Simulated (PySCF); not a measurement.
# C₄H₄F₂O: core binding energies at several levels of theory, part 3 of 4

PySCF 2.14.0. Atoms count from 0. Earlier steps stand in the parts before.

### 7 Core-electron binding energies: HF, X2C

The job: settings as JSON, then the geometry in Å.

```
{"job": {"kind": "xps", "xc": "HF"}, "charge": 0, "multiplicity": 1}
F      1.132085    -0.290628     1.726397
C      0.135917    -0.478598     0.811007
C      0.613422    -0.884384    -0.546489
C      0.055494    -0.056500    -1.430577
O     -0.733229     0.913324    -0.889935
C     -0.584441     0.862066     0.502379
F      0.182052     1.898692     0.905982
H     -0.570961    -1.213184     1.238563
H      1.256650    -1.734819    -0.760690
H      0.113709    -0.041070    -2.519086
H     -1.578592     0.969266     0.961531
```

Level: delta-SCF UKS HF, pcX-2 on the ionised atom, pcseg-1 elsewhere, spin-free X2C.

Standard output:

```text
ground state, core basis on atom 0 (F), 149 functions
  cycle   1  E = -427.54223118  |g| = 8.90e-01
  cycle   2  E = -427.67487759  |g| = 5.35e-01
  cycle   3  E = -427.72307382  |g| = 7.99e-02
  cycle   4  E = -427.72494360  |g| = 2.32e-02
  cycle   5  E = -427.72511195  |g| = 5.82e-03
  cycle   6  E = -427.72512504  |g| = 1.87e-03
  cycle   7  E = -427.72512700  |g| = 8.51e-04
  cycle   8  E = -427.72512729  |g| = 2.21e-04
  E(ground) = -427.72512729 Eh
hole in F 1s of atom 0
  cycle   1  E = -401.40719318  |g| = 2.56e+00
  cycle   2  E = -402.07011232  |g| = 1.18e+00
  cycle   3  E = -402.29883815  |g| = 8.67e-02
  cycle   4  E = -402.30096436  |g| = 2.12e-02
  cycle   5  E = -402.30122138  |g| = 1.09e-02
  cycle   6  E = -402.30130491  |g| = 4.01e-03
  cycle   7  E = -402.30131721  |g| = 1.39e-03
  cycle   8  E = -402.30131969  |g| = 6.95e-04
  cycle   9  E = -402.30132111  |g| = 5.01e-04
  cycle  10  E = -402.30132206  |g| = 4.44e-04
  E(ion) = -402.30132206 Eh   <S^2> = 0.7621   hole on atom = 1.000   binding energy = 691.817 eV
ground state, core basis on atom 1 (C), 149 functions
  cycle   1  E = -427.67983691  |g| = 6.26e-02
  cycle   2  E = -427.68027789  |g| = 3.63e-02
  cycle   3  E = -427.68047867  |g| = 3.92e-03
  cycle   4  E = -427.68048332  |g| = 8.14e-04
  cycle   5  E = -427.68048360  |g| = 3.93e-04
  E(ground) = -427.68048360 Eh
hole in C 1s of atom 1
  cycle   1  E = -416.33208165  |g| = 1.49e+00
  cycle   2  E = -416.63733538  |g| = 8.56e-01
  cycle   3  E = -416.86735068  |g| = 1.58e-01
  cycle   4  E = -416.87669170  |g| = 4.69e-02
  cycle   5  E = -416.87780791  |g| = 1.95e-02
  cycle   6  E = -416.87843372  |g| = 1.24e-02
  cycle   7  E = -416.87884491  |g| = 6.73e-03
  cycle   8  E = -416.87897970  |g| = 3.53e-03
  cycle   9  E = -416.87901840  |g| = 2.35e-03
  cycle  10  E = -416.87903750  |g| = 1.87e-03
  cycle  11  E = -416.87905839  |g| = 1.53e-03
  cycle  12  E = -416.87907532  |g| = 1.34e-03
  cycle  13  E = -416.87909217  |g| = 1.15e-03
  cycle  14  E = -416.87911400  |g| = 7.81e-04
  cycle  15  E = -416.87912845  |g| = 2.88e-04
  E(ion) = -416.87912845 Eh   <S^2> = 0.8132   hole on atom = 1.000   binding energy = 293.920 eV
ground state, core basis on atom 2 (C), 149 functions
  cycle   1  E = -427.67623194  |g| = 3.08e-02
  cycle   2  E = -427.67636724  |g| = 6.06e-03
  cycle   3  E = -427.67637775  |g| = 2.60e-03
  cycle   4  E = -427.67637955  |g| = 6.16e-04
  cycle   5  E = -427.67637974  |g| = 2.54e-04
  E(ground) = -427.67637974 Eh
hole in C 1s of atom 2
  cycle   1  E = -416.42732413  |g| = 1.50e+00
  cycle   2  E = -416.74541208  |g| = 8.62e-01
  cycle   3  E = -416.98671820  |g| = 1.34e-01
  cycle   4  E = -416.99474026  |g| = 4.56e-02
  cycle   5  E = -416.99598693  |g| = 2.11e-02
  cycle   6  E = -416.99685012  |g| = 1.29e-02
  cycle   7  E = -416.99731358  |g| = 8.05e-03
  cycle   8  E = -416.99757953  |g| = 5.36e-03
  cycle   9  E = -416.99772722  |g| = 2.66e-03
  cycle  10  E = -416.99776251  |g| = 1.11e-03
  cycle  11  E = -416.99776722  |g| = 4.27e-04
  E(ion) = -416.99776722 Eh   <S^2> = 0.8320   hole on atom = 1.000   binding energy = 290.580 eV
ground state, core basis on atom 3 (C), 149 functions
  cycle   1  E = -427.67690938  |g| = 3.28e-02
  cycle   2  E = -427.67705848  |g| = 9.10e-03
  cycle   3  E = -427.67707555  |g| = 4.28e-03
  cycle   4  E = -427.67707987  |g| = 5.18e-04
  cycle   5  E = -427.67707998  |g| = 2.60e-04
  E(ground) = -427.67707998 Eh
hole in C 1s of atom 3
  cycle   1  E = -416.34844593  |g| = 1.49e+00
  cycle   2  E = -416.63116498  |g| = 9.23e-01
  cycle   3  E = -416.90501190  |g| = 1.41e-01
  cycle   4  E = -416.91542686  |g| = 4.31e-02
  cycle   5  E = -416.91728560  |g| = 2.67e-02
  cycle   6  E = -416.91929218  |g| = 2.14e-02
  cycle   7  E = -416.92119059  |g| = 1.89e-02
  cycle   8  E = -416.92288264  |g| = 1.66e-02
  cycle   9  E = -416.92608041  |g| = 8.14e-03
  cycle  10  E = -416.92644577  |g| = 3.22e-03
  cycle  11  E = -416.92647945  |g| = 1.90e-03
  cycle  12  E = -416.92648178  |g| = 6.60e-04
  cycle  13  E = -416.92648270  |g| = 2.85e-04
  E(ion) = -416.92648270 Eh   <S^2> = 1.1269   hole on atom = 1.000   binding energy = 292.539 eV
ground state, core basis on atom 4 (O), 149 functions
  cycle   1  E = -427.70384814  |g| = 3.91e-02
  cycle   2  E = -427.70400291  |g| = 8.80e-03
  cycle   3  E = -427.70401673  |g| = 5.05e-03
  cycle   4  E = -427.70402117  |g| = 7.20e-04
  cycle   5  E = -427.70402141  |g| = 2.88e-04
  E(ground) = -427.70402141 Eh
hole in O 1s of atom 4
  cycle   1  E = -407.07532037  |g| = 2.20e+00
  cycle   2  E = -407.56996816  |g| = 1.20e+00
  cycle   3  E = -407.88496824  |g| = 1.26e-01
  cycle   4  E = -407.88996825  |g| = 3.48e-02
  cycle   5  E = -407.89055775  |g| = 1.49e-02
  cycle   6  E = -407.89080671  |g| = 6.49e-03
  cycle   7  E = -407.89086013  |g| = 2.46e-03
  cycle   8  E = -407.89087083  |g| = 1.34e-03
  cycle   9  E = -407.89087626  |g| = 1.17e-03
  cycle  10  E = -407.89088050  |g| = 1.14e-03
[... 30 cycles left out ...]
  cycle  41  E = -407.89062015  |g| = 2.70e-03
  cycle  42  E = -407.89061807  |g| = 2.66e-03
  cycle  43  E = -407.89061416  |g| = 2.68e-03
  cycle  44  E = -407.89062577  |g| = 2.70e-03
  cycle  45  E = -407.89056604  |g| = 3.01e-03
  cycle  46  E = -407.89077194  |g| = 1.60e-03
  cycle  47  E = -407.89081068  |g| = 1.54e-03
  cycle  48  E = -407.89072997  |g| = 1.92e-03
  cycle  49  E = -407.89057969  |g| = 2.73e-03
  cycle  50  E = -407.89064571  |g| = 2.28e-03
hole again with damping 0.5
  cycle   1  E = -407.07532037  |g| = 2.20e+00
  cycle   2  E = -407.56996816  |g| = 1.20e+00
  cycle   3  E = -407.87700976  |g| = 2.28e-01
  cycle   4  E = -407.88893570  |g| = 5.94e-02
  cycle   5  E = -407.88993288  |g| = 3.09e-02
  cycle   6  E = -407.89054386  |g| = 1.56e-02
  cycle   7  E = -407.89077526  |g| = 7.78e-03
  cycle   8  E = -407.89086134  |g| = 2.36e-03
  cycle   9  E = -407.89087081  |g| = 1.50e-03
  cycle  10  E = -407.89087575  |g| = 1.17e-03
[... 60 cycles left out ...]
  cycle  71  E = -407.89037539  |g| = 4.50e-03
  cycle  72  E = -407.89033871  |g| = 5.26e-03
  cycle  73  E = -407.89004679  |g| = 7.08e-03
  cycle  74  E = -407.89025514  |g| = 4.57e-03
  cycle  75  E = -407.89053155  |g| = 2.40e-03
  cycle  76  E = -407.89033029  |g| = 4.07e-03
  cycle  77  E = -407.89022251  |g| = 4.85e-03
  cycle  78  E = -407.89007808  |g| = 6.05e-03
  cycle  79  E = -407.89051624  |g| = 3.01e-03
  cycle  80  E = -407.89059055  |g| = 2.55e-03
hole again, all orbitals by overlap
  cycle   1  E = -407.07532037  |g| = 2.20e+00
  cycle   2  E = -407.56996816  |g| = 1.20e+00
  cycle   3  E = -407.87700976  |g| = 2.28e-01
  cycle   4  E = -407.88893570  |g| = 5.94e-02
  cycle   5  E = -407.88993288  |g| = 3.09e-02
  cycle   6  E = -407.89054386  |g| = 1.56e-02
  cycle   7  E = -407.89077526  |g| = 7.78e-03
  cycle   8  E = -407.89086134  |g| = 2.36e-03
  cycle   9  E = -407.89087081  |g| = 1.50e-03
  cycle  10  E = -407.89087575  |g| = 1.17e-03
[... 60 cycles left out ...]
  cycle  71  E = -407.89037539  |g| = 4.50e-03
  cycle  72  E = -407.89033871  |g| = 5.26e-03
  cycle  73  E = -407.89004679  |g| = 7.08e-03
  cycle  74  E = -407.89025514  |g| = 4.57e-03
  cycle  75  E = -407.89053155  |g| = 2.40e-03
  cycle  76  E = -407.89033029  |g| = 4.07e-03
  cycle  77  E = -407.89022251  |g| = 4.85e-03
  cycle  78  E = -407.89007808  |g| = 6.05e-03
  cycle  79  E = -407.89051624  |g| = 3.01e-03
  cycle  80  E = -407.89059055  |g| = 2.55e-03
  E(ion) = -407.89059055 Eh   <S^2> = 0.7696   hole on atom = 1.000   binding energy = 539.151 eV
ground state, core basis on atom 5 (C), 149 functions
  cycle   1  E = -427.68140278  |g| = 5.41e-02
  cycle   2  E = -427.68176454  |g| = 2.84e-02
  cycle   3  E = -427.68190283  |g| = 5.37e-03
  cycle   4  E = -427.68190934  |g| = 9.38e-04
  cycle   5  E = -427.68190962  |g| = 3.76e-04
  E(ground) = -427.68190962 Eh
hole in C 1s of atom 5
  cycle   1  E = -416.28481448  |g| = 1.49e+00
  cycle   2  E = -416.58551034  |g| = 8.70e-01
  cycle   3  E = -416.81412046  |g| = 1.67e-01
  cycle   4  E = -416.82425556  |g| = 4.76e-02
  cycle   5  E = -416.82548222  |g| = 2.11e-02
  cycle   6  E = -416.82619344  |g| = 1.39e-02
  cycle   7  E = -416.82669941  |g| = 7.96e-03
  cycle   8  E = -416.82687521  |g| = 3.47e-03
  cycle   9  E = -416.82690469  |g| = 1.44e-03
  cycle  10  E = -416.82690846  |g| = 8.05e-04
  cycle  11  E = -416.82690994  |g| = 4.31e-04
  E(ion) = -416.82690994 Eh   <S^2> = 0.8073   hole on atom = 1.000   binding energy = 295.380 eV
ground state, core basis on atom 6 (F), 149 functions
  cycle   1  E = -427.72489871  |g| = 4.07e-02
  cycle   2  E = -427.72501489  |g| = 1.06e-02
  cycle   3  E = -427.72502965  |g| = 5.38e-03
  cycle   4  E = -427.72503411  |g| = 7.10e-04
  cycle   5  E = -427.72503438  |g| = 2.56e-04
  E(ground) = -427.72503438 Eh
hole in F 1s of atom 6
  cycle   1  E = -401.39930962  |g| = 2.56e+00
  cycle   2  E = -402.06308455  |g| = 1.17e+00
  cycle   3  E = -402.28541062  |g| = 8.90e-02
  cycle   4  E = -402.28742973  |g| = 2.60e-02
  cycle   5  E = -402.28771939  |g| = 1.28e-02
  cycle   6  E = -402.28782234  |g| = 3.83e-03
  cycle   7  E = -402.28783440  |g| = 1.35e-03
  cycle   8  E = -402.28783607  |g| = 5.52e-04
  cycle   9  E = -402.28783648  |g| = 2.71e-04
  E(ion) = -402.28783648 Eh   <S^2> = 0.7617   hole on atom = 1.000   binding energy = 692.181 eV
```

Wall time 85 s (1 thread of Arm Neoverse V1, shared host); peak memory 0.48 GiB.

Diagnosis: The run did not converge. Numbers from the part that failed are no properties of the molecule.

### 8 X-ray photoelectron lines: SCAN, X2C

Settings changed since step 7:

```diff
@@ -1,2 +1,2 @@
-{"job": {"kind": "xps", "xc": "HF"}, "charge": 0, "multiplicity": 1}
+{"job": {"kind": "xps", "basis": "pcX-1"}, "charge": 0, "multiplicity": 1}
 F      1.132085    -0.290628     1.726397
```

Level: delta-SCF UKS SCAN, pcX-1 on the ionised atom, pcseg-1 elsewhere, spin-free X2C.

Standard output:

```text
ground state, core basis on atom 0 (F), 128 functions
  cycle   1  E = -429.63914662  |g| = 7.98e-01
  cycle   2  E = -429.45762081  |g| = 1.34e+00
  cycle   3  E = -429.73930944  |g| = 1.24e-01
  cycle   4  E = -429.74209013  |g| = 5.43e-02
  cycle   5  E = -429.74268119  |g| = 2.14e-02
  cycle   6  E = -429.74278414  |g| = 1.03e-02
  cycle   7  E = -429.74280833  |g| = 3.13e-03
  cycle   8  E = -429.74281031  |g| = 6.84e-04
  cycle   9  E = -429.74280923  |g| = 2.90e-04
  E(ground) = -429.74894623 Eh
hole in F 1s of atom 0
  cycle   1  E = -403.40323073  |g| = 2.57e+00
  cycle   2  E = -402.55745072  |g| = 2.42e+00
  cycle   3  E = -403.86918228  |g| = 9.00e-01
  cycle   4  E = -404.17414997  |g| = 4.72e-01
  cycle   5  E = -404.24975354  |g| = 2.42e-01
  cycle   6  E = -404.27653937  |g| = 5.83e-02
  cycle   7  E = -404.27804039  |g| = 1.28e-02
  cycle   8  E = -404.27809686  |g| = 6.18e-03
  cycle   9  E = -404.27811043  |g| = 1.52e-03
  cycle  10  E = -404.27811151  |g| = 5.22e-04
  cycle  11  E = -404.27811183  |g| = 2.50e-04
  E(ion) = -404.28982768 Eh   <S^2> = 0.7572   hole on atom = 1.000   binding energy = 692.778 eV
ground state, core basis on atom 1 (C), 128 functions
  cycle   1  E = -429.74600263  |g| = 3.72e-02
  cycle   2  E = -429.74589165  |g| = 4.13e-02
  cycle   3  E = -429.74623028  |g| = 5.91e-03
  cycle   4  E = -429.74623067  |g| = 4.89e-03
  cycle   5  E = -429.74623535  |g| = 1.29e-03
  cycle   6  E = -429.74623755  |g| = 4.74e-04
  E(ground) = -429.75040642 Eh
hole in C 1s of atom 1
  cycle   1  E = -418.40102216  |g| = 1.51e+00
  cycle   2  E = -416.12250984  |g| = 2.59e+00
  cycle   3  E = -418.67239386  |g| = 8.14e-01
  cycle   4  E = -418.87008737  |g| = 4.71e-01
  cycle   5  E = -418.94108675  |g| = 1.51e-01
  cycle   6  E = -418.94750989  |g| = 9.17e-02
  cycle   7  E = -418.95117169  |g| = 1.94e-02
  cycle   8  E = -418.95132473  |g| = 6.08e-03
  cycle   9  E = -418.95134616  |g| = 3.90e-03
  cycle  10  E = -418.95135497  |g| = 1.94e-03
  cycle  11  E = -418.95135876  |g| = 8.25e-04
  cycle  12  E = -418.95135888  |g| = 4.42e-04
  E(ion) = -418.95655356 Eh   <S^2> = 0.7738   hole on atom = 1.000   binding energy = 293.716 eV
ground state, core basis on atom 2 (C), 128 functions
  cycle   1  E = -429.74696146  |g| = 4.42e-02
  cycle   2  E = -429.74612376  |g| = 7.23e-02
  cycle   3  E = -429.74730487  |g| = 1.72e-02
  cycle   4  E = -429.74737448  |g| = 5.56e-03
  cycle   5  E = -429.74737922  |g| = 1.88e-03
  cycle   6  E = -429.74737880  |g| = 3.13e-04
  E(ground) = -429.75246408 Eh
hole in C 1s of atom 2
  cycle   1  E = -418.49342591  |g| = 1.51e+00
  cycle   2  E = -417.51445615  |g| = 2.02e+00
  cycle   3  E = -418.89702584  |g| = 6.39e-01
  cycle   4  E = -418.99614438  |g| = 4.14e-01
  cycle   5  E = -419.05853167  |g| = 1.02e-01
  cycle   6  E = -419.06172295  |g| = 4.50e-02
  cycle   7  E = -419.06239154  |g| = 1.09e-02
  cycle   8  E = -419.06244778  |g| = 4.48e-03
  cycle   9  E = -419.06246796  |g| = 2.29e-03
  cycle  10  E = -419.06247242  |g| = 1.43e-03
  cycle  11  E = -419.06247522  |g| = 5.86e-04
  cycle  12  E = -419.06247536  |g| = 2.06e-04
  E(ion) = -419.06727302 Eh   <S^2> = 0.7811   hole on atom = 1.000   binding energy = 290.759 eV
ground state, core basis on atom 3 (C), 128 functions
  cycle   1  E = -429.74539931  |g| = 5.04e-02
  cycle   2  E = -429.74298072  |g| = 1.07e-01
  cycle   3  E = -429.74594136  |g| = 1.30e-02
  cycle   4  E = -429.74597189  |g| = 6.95e-03
  cycle   5  E = -429.74597976  |g| = 1.19e-03
  cycle   6  E = -429.74598014  |g| = 3.81e-04
  E(ground) = -429.75091332 Eh
hole in C 1s of atom 3
  cycle   1  E = -418.42191795  |g| = 1.51e+00
  cycle   2  E = -416.97378627  |g| = 2.25e+00
  cycle   3  E = -418.83753675  |g| = 5.78e-01
  cycle   4  E = -418.89429582  |g| = 4.68e-01
  cycle   5  E = -418.97538381  |g| = 1.65e-01
  cycle   6  E = -418.98598708  |g| = 6.20e-02
  cycle   7  E = -418.98766047  |g| = 2.03e-02
  cycle   8  E = -418.98796842  |g| = 9.46e-03
  cycle   9  E = -418.98815548  |g| = 7.21e-03
  cycle  10  E = -418.98828689  |g| = 5.98e-03
  cycle  11  E = -418.98834049  |g| = 2.59e-03
  cycle  12  E = -418.98834810  |g| = 8.31e-04
  cycle  13  E = -418.98834806  |g| = 3.70e-04
  E(ion) = -418.99232442 Eh   <S^2> = 0.8445   hole on atom = 1.000   binding energy = 292.756 eV
ground state, core basis on atom 4 (O), 128 functions
  cycle   1  E = -429.74767035  |g| = 3.87e-02
  cycle   2  E = -429.74690583  |g| = 6.17e-02
  cycle   3  E = -429.74788241  |g| = 1.54e-02
  cycle   4  E = -429.74792910  |g| = 9.04e-03
  cycle   5  E = -429.74794409  |g| = 1.75e-03
  cycle   6  E = -429.74794803  |g| = 2.52e-04
  E(ground) = -429.75016621 Eh
hole in O 1s of atom 4
  cycle   1  E = -409.09543580  |g| = 2.22e+00
  cycle   2  E = -408.12351538  |g| = 2.45e+00
  cycle   3  E = -409.63083380  |g| = 7.83e-01
  cycle   4  E = -409.76466112  |g| = 5.40e-01
  cycle   5  E = -409.90270979  |g| = 9.71e-02
  cycle   6  E = -409.90533818  |g| = 5.80e-02
  cycle   7  E = -409.90669742  |g| = 1.23e-02
  cycle   8  E = -409.90675015  |g| = 5.23e-03
  cycle   9  E = -409.90676683  |g| = 1.64e-03
  cycle  10  E = -409.90676989  |g| = 1.35e-03
  cycle  11  E = -409.90677339  |g| = 9.11e-04
  cycle  12  E = -409.90677707  |g| = 7.07e-04
  cycle  13  E = -409.90678206  |g| = 5.11e-04
  cycle  14  E = -409.90678462  |g| = 2.43e-04
  E(ion) = -409.91060964 Eh   <S^2> = 0.7650   hole on atom = 1.000   binding energy = 539.862 eV
ground state, core basis on atom 5 (C), 128 functions
  cycle   1  E = -429.74477072  |g| = 3.44e-02
  cycle   2  E = -429.74449426  |g| = 4.90e-02
  cycle   3  E = -429.74495277  |g| = 1.01e-02
  cycle   4  E = -429.74496376  |g| = 6.39e-03
  cycle   5  E = -429.74497254  |g| = 1.94e-03
  cycle   6  E = -429.74497262  |g| = 3.95e-04
  E(ground) = -429.74922948 Eh
hole in C 1s of atom 5
  cycle   1  E = -418.35473431  |g| = 1.50e+00
  cycle   2  E = -415.01109214  |g| = 2.89e+00
  cycle   3  E = -418.55942582  |g| = 8.85e-01
  cycle   4  E = -418.81642491  |g| = 4.95e-01
  cycle   5  E = -418.89215949  |g| = 1.52e-01
  cycle   6  E = -418.89876356  |g| = 6.20e-02
  cycle   7  E = -418.90026843  |g| = 1.71e-02
  cycle   8  E = -418.90038329  |g| = 6.79e-03
  cycle   9  E = -418.90040466  |g| = 4.23e-03
  cycle  10  E = -418.90041207  |g| = 2.48e-03
  cycle  11  E = -418.90041600  |g| = 8.38e-04
  cycle  12  E = -418.90041621  |g| = 3.74e-04
  E(ion) = -418.90457684 Eh   <S^2> = 0.7736   hole on atom = 1.000   binding energy = 295.098 eV
ground state, core basis on atom 6 (F), 128 functions
  cycle   1  E = -429.74258336  |g| = 4.44e-02
  cycle   2  E = -429.74238235  |g| = 4.55e-02
  cycle   3  E = -429.74282728  |g| = 1.23e-02
  cycle   4  E = -429.74284692  |g| = 6.28e-03
  cycle   5  E = -429.74285079  |g| = 1.44e-03
  cycle   6  E = -429.74285321  |g| = 5.05e-04
  cycle   7  E = -429.74285187  |g| = 1.04e-04
  E(ground) = -429.74940564 Eh
hole in F 1s of atom 6
  cycle   1  E = -403.39245820  |g| = 2.57e+00
  cycle   2  E = -402.49662509  |g| = 2.45e+00
  cycle   3  E = -403.91457595  |g| = 8.49e-01
  cycle   4  E = -404.21581640  |g| = 3.49e-01
  cycle   5  E = -404.25687193  |g| = 1.32e-01
  cycle   6  E = -404.26196764  |g| = 5.65e-02
  cycle   7  E = -404.26314422  |g| = 1.85e-02
  cycle   8  E = -404.26331837  |g| = 5.22e-03
  cycle   9  E = -404.26333249  |g| = 8.90e-04
  cycle  10  E = -404.26333144  |g| = 3.52e-04
  E(ion) = -404.27556619 Eh   <S^2> = 0.7570   hole on atom = 1.000   binding energy = 693.178 eV
```

It took 47 s on 1 thread of Arm Neoverse V1, shared host; peak memory 0.43 GiB.

The holes in one table. −ε is the ground-state orbital energy:

| hole | stands for | environment | ΔSCF (eV) | −ε (eV) | ⟨S²⟩ |
| --- | --- | --- | --- | --- | --- |
| F1s on F0 | F0 | fluorine on an sp3 carbon | 692.78 | 666.2 | 0.757 |
| C1s on C1 | C1 | allylic sp3 CH bonded to F | 293.72 | 276.4 | 0.774 |
| C1s on C2 | C2 | β carbon of an enol-ether or enamine type C=C | 290.76 | 273.9 | 0.781 |
| C1s on C3 | C3 | alkene carbon bearing oxygen | 292.76 | 275.8 | 0.844 |
| O1s on O4 | O4 | ether oxygen | 539.86 | 517.9 | 0.765 |
| C1s on C5 | C5 | sp3 CH bonded to F and O | 295.10 | 277.6 | 0.774 |
| F1s on F6 | F6 | fluorine on an sp3 carbon | 693.18 | 666.5 | 0.757 |

[end of part 3 of 4]
